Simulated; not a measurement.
# Al2O3: the cost of one run

Computed with an electronic-structure code, driven from Python. Level of theory: DFT r2SCAN, plane waves, PAW.

## (1) The system

It takes space group R3m (No. 160, trigonal). The conventional cell has a = 3.002 Å, b = 3.002 Å, c = 17.300 Å, α = 90.00°, β = 90.00°, γ = 120.00°. Around Al (site symmetry 3m) lie 6 O at 1.96 to 1.98 Å. Al (site symmetry 3m) has 5 O at 1.73 to 1.96 Å as nearest neighbours. O (site symmetry 3m) is surrounded by 3 Al at 1.73 Å. O (site symmetry 3m) is surrounded by 4 Al at 1.92 to 1.98 Å. O (site symmetry 3m) is surrounded by 4 Al at 1.96 Å.

The script holds or builds the structure itself.

## (2) Script

run_kconv.py reads:

```python
"""Convergence of Al2O3 with the k-point mesh."""

import dft as az

system = (
    az.Lattice.from_parameters(3.00169, 3.00169, 17.30014, alpha=90, beta=90, gamma=120)
    .space_group(160)
    .atom("Al", (2 / 3, 1 / 3, 0.14039))
    .atom("Al", (0.0, 0.0, 0.30674))
    .atom("O", (2 / 3, 1 / 3, 0.30516))
    .atom("O", (1 / 3, 2 / 3, 0.08454))
    .atom("O", (0.0, 0.0, 0.19349))
    .primitive()
)

setup = (
    system.calculation()
    .functional("r2scan")
    .basis(600)
    .occupations("fixed")
    .band_table()
)

rows = []
for value in [0.9, 0.7, 0.55, 0.45, 0.35]:
    r = setup.kpoints(spacing=value).run().report
    rows.append((value, r["free_energy_ev"] / len(r["lattice"]["sites"]), r["n_iterations"], r["gap_by_band_count_ev"], r["n_kpoints"]))

print("spacing (1/A)   F/atom (eV)    iterations  gap by band count (eV)      k-points")
for row in rows:
    print(f"{str(row[0]):>12s}  {row[1]:12.5f}  {row[2]:12d}  {row[3]:22.3f}  {row[4]:12d}")

# the last row is the reference
for row in rows[:-1]:
    shift = 1000 * (row[1] - rows[-1][1])
    print(f"{row[0]}: {shift:+.2f} meV/atom" + ("  (within 5 meV)" if abs(shift) < 5 else ""))
```

## (3) What the engine is handed

The package turns the script's settings into the engine's input (first run):

```yaml
crystal:
  lattice:
    a: 3.00169
    b: 3.00169
    c: 17.30014
    alpha: 90.0
    beta: 90.0
    gamma: 120.0
  space_group: 160
  atoms:
    - { symbol: Al, position: [0.6666666666666666, 0.3333333333333333, 0.14039] }
    - { symbol: Al, position: [0.0, 0.0, 0.30674] }
    - { symbol: O, position: [0.6666666666666666, 0.3333333333333333, 0.30516] }
    - { symbol: O, position: [0.3333333333333333, 0.6666666666666666, 0.08454] }
    - { symbol: O, position: [0.0, 0.0, 0.19349] }
  reduce_to_primitive: true
basis:
  ecutwfc: 600.0
kpoints:
  mp_grid:
    kspacing: 0.9
hamiltonian:
  xc: r2scan
scf:
  occupations:
    method: fixed
output:
  eigenvalues: true
```

## (4) The run

Command:

```bash
python run_kconv.py
```

**Question.** How long does this script take on 1 thread of Arm Neoverse V2, shared host, and how much memory does it need?

About 32 s, with a peak of 0.48 GiB.
